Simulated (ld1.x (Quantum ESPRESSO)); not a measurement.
# Nickel: generating and testing a PAW potential, part 2 of 2

Task: generate the file, and judge it by its errors in other configurations, its logarithmic derivatives, its ghosts and its cutoff.

ld1.x (Quantum ESPRESSO) 7.5; PBEsol, scalar-relativistic. Step numbers count through all parts.

### Step 3. Testing the new file in other configurations

Contents of Ni.test.in:

```
 &input
   title='Ni', zed=28., rel=1, dft='PBESOL', iswitch=2,
   config='[Ar] 3d8 4s1 4p0'
 /
 &test
   file_pseudo='Ni.UPF', nconf=8,
   configts(1)='3s2 3p6 3d8 4s1 4p0',
   configts(2)='3s2 3p6 3d8 4s2 4p0',
   configts(3)='3s2 3p6 3d8 4s0 4p0',
   configts(4)='3s2 3p6 3d7 4s0 4p0',
   configts(5)='3s2 3p6 3d7 4s2 4p1',
   configts(6)='3s2 3p6 3d9 4s1 4p0',
   configts(7)='3s2 3p6 3d7 4s2 4p0',
   configts(8)='3s2 3p6 3d8 4s0 4p1'
 /
```

On the command line:

```sh
$ ld1.x < Ni.test.in > Ni.test.out
```

Ni.test.out, the pseudopotential blocks:

```text
     ---------------------- Testing the pseudopotential ----------------------

     Ni
     scalar relativistic calculation

     atomic number is 28.00   valence charge is 18.00
     dft =SLA  PW   PSX  PSC   lsd =0 sic =0 latt =0  beta=0.20 tr2=1.0E-14
     mesh =1195 r(mesh) =  98.77016 xmin = -7.00 dx = 0.01250

     n l     nl             e AE (Ry)        e PS (Ry)    De AE-PS (Ry)
     1 0     3S   1( 2.00)       -8.81180       -8.81178       -0.00002
     2 1     3P   1( 6.00)       -5.90798       -5.90791       -0.00007
     3 2     3D   1( 8.00)       -1.31961       -1.31960       -0.00001
     2 0     4S   1( 1.00)       -0.96845       -0.96845        0.00000
     3 1     4P   1( 0.00)       -0.55314       -0.55313       -0.00001

     eps = 2.5E-15  iter =  9

     Etot =   -3037.787020 Ry,   -1518.893510 Ha,  -41331.197968 eV
     Etotps =  -425.329379 Ry,    -212.664690 Ha,   -5786.901011 eV

     Ekin =     379.778892 Ry,     189.889446 Ha,    5167.155056 eV
     Encl =    -966.424223 Ry,    -483.212111 Ha,  -13148.871400 eV
     Ehrt =     284.723223 Ry,     142.361612 Ha,    3873.856803 eV
     Ecxc =    -123.407272 Ry,     -61.703636 Ha,   -1679.041470 eV
     (Ecc =      -0.944216 Ry,      -0.472108 Ha,     -12.846712 eV)

     ---------------------- End of pseudopotential test ----------------------

     ---------------------- Testing the pseudopotential ----------------------

     Ni
     [...]
     n l     nl             e AE (Ry)        e PS (Ry)    De AE-PS (Ry)
     1 0     3S   1( 2.00)       -8.14198       -8.14285        0.00087
     2 1     3P   1( 6.00)       -5.23711       -5.20923       -0.02788  !
     3 2     3D   1( 8.00)       -0.65417       -0.64823       -0.00594  !
     2 0     4S   1( 2.00)       -0.41616       -0.41951        0.00336
     3 1     4P   1( 0.00)       -0.08762       -0.08496       -0.00267

     eps = 2.7E-15  iter = 24

     Etot =   -3038.473244 Ry,   -1519.236622 Ha,  -41340.534517 eV
     Etotps =  -426.017517 Ry,    -213.008759 Ha,   -5796.263603 eV
     dEtot_ae =      -0.686224 Ry
     dEtot_ps =      -0.688138 Ry,   Delta E=       0.001914 Ry

     [...]
     ---------------------- End of pseudopotential test ----------------------

     ---------------------- Testing the pseudopotential ----------------------

     Ni
     [...]
     n l     nl             e AE (Ry)        e PS (Ry)    De AE-PS (Ry)
     1 0     3S   1( 2.00)       -9.58546       -9.58362       -0.00184
     2 1     3P   1( 6.00)       -6.68239       -6.69136        0.00898  !
     3 2     3D   1( 8.00)       -2.08291       -2.08242       -0.00049
     2 0     4S   1( 0.00)       -1.57641       -1.57319       -0.00322
     3 1     4P   1( 0.00)       -1.08772       -1.08810        0.00038

     eps = 5.2E-15  iter = 19

     Etot =   -3036.518386 Ry,   -1518.259193 Ha,  -41313.937317 eV
     Etotps =  -424.062421 Ry,    -212.031211 Ha,   -5769.663168 eV
     dEtot_ae =       1.268634 Ry
     dEtot_ps =       1.266958 Ry,   Delta E=       0.001676 Ry

     [...]
     ---------------------- End of pseudopotential test ----------------------

     ---------------------- Testing the pseudopotential ----------------------

     Ni
     [...]
     n l     nl             e AE (Ry)        e PS (Ry)    De AE-PS (Ry)
     1 0     3S   1( 2.00)      -11.04312      -11.04152       -0.00160
     2 1     3P   1( 6.00)       -8.12347       -8.13504        0.01156  !
     3 2     3D   1( 7.00)       -3.45662       -3.45674        0.00013
     2 0     4S   1( 0.00)       -2.43992       -2.43531       -0.00460
     3 1     4P   1( 0.00)       -1.84973       -1.85125        0.00151

     eps = 1.5E-15  iter = 16

     Etot =   -3033.766837 Ry,   -1516.883419 Ha,  -41276.500594 eV
     Etotps =  -421.311046 Ry,    -210.655523 Ha,   -5732.228795 eV
     dEtot_ae =       4.020183 Ry
     dEtot_ps =       4.018334 Ry,   Delta E=       0.001849 Ry

     [...]
     ---------------------- End of pseudopotential test ----------------------
```

4 tests gave no usable energy difference (3s2 3p6 3d7 4s2 4p1; 3s2 3p6 3d9 4s1 4p0; 3s2 3p6 3d7 4s2 4p0; 3s2 3p6 3d8 4s0 4p1); the test run stopped with "negative rho".

Energies count from the reference configuration 3s2 3p6 3d8 4s1 4p0; the error is all-electron less pseudo.

| valence configuration | charge | ΔE all-electron (eV) | error AE − PS (meV) |
| --- | --- | --- | --- |
| 3s2 3p6 3d8 4s2 4p0 | 0 | -9.337 | +26 |
| 3s2 3p6 3d8 4s0 4p0 | +2 | 17.261 | +23 |
| 3s2 3p6 3d7 4s0 4p0 | +3 | 54.697 | +25 |

### Step 4. Does it scatter like the atom?

Taken from the files of the generation run. The phase is arctan(r·u′/u) with u = r·R, unwrapped, with energies in Ry. A pole is an energy at which the radial function vanishes at the test radius. The pseudo phase is shifted by a multiple of π to meet the all-electron one at the reference energy. Levels narrower than the energy grid can be missing from the poles. The last column is the largest difference on the grid between −1 and +1 Ry.

| channel | radius (bohr) | reference (Ry) | poles AE | poles PS | window around the reference with phases within 0.05 rad (Ry) | largest difference near zero (rad) |
| --- | --- | --- | --- | --- | --- | --- |
| s | 1.80 | -0.97 | -8.72 | -8.72 | the whole range | 0.001 |
| p | 1.80 | -0.55 | -5.74 | -5.74 | the whole range | 0.017 |
| d | 1.80 | -1.32 | -0.83 | -0.83 | the whole range | 0.000 |

Phases (rad) along the scan:

```csv
E (Ry),p AE,p PS,s AE,s PS
-11.00,1.385,1.384,1.370,1.370
-10.52,1.379,1.378,1.360,1.360
-10.04,1.372,1.371,1.344,1.345
-9.56,1.365,1.364,1.315,1.315
-9.08,1.356,1.355,1.162,1.162
-8.60,1.346,1.345,-1.657,-1.657
-8.12,1.333,1.332,-1.743,-1.743
-7.64,1.315,1.314,-1.770,-1.770
-7.16,1.288,1.286,-1.788,-1.788
-6.68,1.228,1.226,-1.804,-1.804
-6.20,0.874,0.871,-1.819,-1.819
-5.72,-1.586,-1.586,-1.836,-1.836
-5.24,-1.731,-1.732,-1.855,-1.855
-4.76,-1.779,-1.780,-1.876,-1.876
-4.28,-1.811,-1.812,-1.902,-1.902
-3.80,-1.838,-1.839,-1.933,-1.933
-3.32,-1.866,-1.867,-1.972,-1.972
-2.84,-1.896,-1.897,-2.022,-2.022
-2.36,-1.932,-1.933,-2.091,-2.091
-1.88,-1.976,-1.977,-2.189,-2.189
-1.40,-2.034,-2.034,-2.338,-2.338
-0.92,-2.112,-2.112,-2.577,-2.577
-0.44,-2.225,-2.225,-2.957,-2.957
0.04,-2.399,-2.400,-3.447,-3.446
0.52,-2.679,-2.685,-3.867,-3.866
1.00,-3.104,-3.121,-4.140,-4.138
1.48,-3.587,-3.616,-4.308,-4.307
1.96,-3.956,-3.989,-4.418,-4.417
2.44,-4.189,-4.221,-4.494,-4.493
2.92,-4.336,-4.367,-4.550,-4.549
3.40,-4.433,-4.464,-4.593,-4.592
3.88,-4.503,-4.534,-4.628,-4.626
4.36,-4.554,-4.588,-4.657,-4.655
4.84,-4.595,-4.631,-4.682,-4.679
```

### Step 5. Plane-wave convergence, by spherical Bessel functions

A separate test, outside the generator: the pseudo-atom's Hamiltonian at the reference potential is diagonalised in spherical Bessel functions j_l(qr) that vanish at 20 bohr, with q² up to the cutoff.

All-electron valence levels (Ry): 3s -8.8118, 4s -0.9685, 3p -5.9080, 4p -0.5531, 3d -1.3196. The lowest levels of each channel (Ry) by cutoff; the last column sums, over occupied levels, occupation times the distance from the level at 400 Ry. A positive value at high cutoff is not a bound level.

```csv
cutoff (Ry),s #1,s #2,p #1,p #2,d #1,f #1,Σ f·Δε (mRy)
8,-7.9962,-0.7698,-1.3703,-0.3211,-0.2150,-0.0509,37892.7
25,-8.7971,-0.9078,-5.8978,-0.5530,-0.2535,-0.0509,8680.5
50,-8.8114,-0.9664,-5.9078,-0.5531,-0.3984,-0.0509,7373.7
100,-8.8118,-0.9684,-5.9080,-0.5532,-1.0795,-0.0509,1921.0
180,-8.8118,-0.9685,-5.9080,-0.5532,-1.3175,-0.0509,17.1
200,-8.8118,-0.9685,-5.9080,-0.5532,-1.3184,-0.0509,9.4
400,-8.8118,-0.9685,-5.9080,-0.5532,-1.3196,-0.0509,0.0
```

The sum stays within 10 mRy from 200 Ry and within 1 mRy only somewhere over 300 Ry. The sum leaves out empty levels, which can need more. Ghost test: no level below the all-electron spectrum of its channel (s, p, d, f tested).

### Step 6. Outcome

This closing draws on all 2 parts.

| quantity | value |
| --- | --- |
| cutoffs for 10 and 1 mRy, occupied levels | 200 Ry and over 300 Ry |
| bound ghosts | none found |
| largest test error (AE − PS) | +26 meV, for 3s2 3p6 3d8 4s2 4p0 (4 tests unsolved) |
| largest phase difference near zero energy, channels read | 0.017 rad |
| lowest eigenvalue of the overlap (Bessel basis) | 0.024 (s) |

The worst unpolarised test, 3s2 3p6 3d8 4s2 4p0, is off by 26 meV on 9.3 eV; by total energies transferability rates as fair where solved. The test run broke off, so later configurations gave nothing; the verdict rests on few tests. It counts as very hard, with 200 Ry needed at the looser tolerance. The tighter tolerance needs over 300 Ry, and converged work needs a cutoff nearer that. The slowest occupied level is 3d: taken alone it needs 260 Ry to come within 1 mRy, against 55 Ry for 4s. The Bessel-basis test finds no level below the valence levels. Near zero energy the phases of the channels with partial waves agree within 0.017 rad.

Timing: the calculation behind this took 1.5 s (wall time) on one thread of Arm Neoverse V2. The machine was shared with other jobs, which can slow a run.
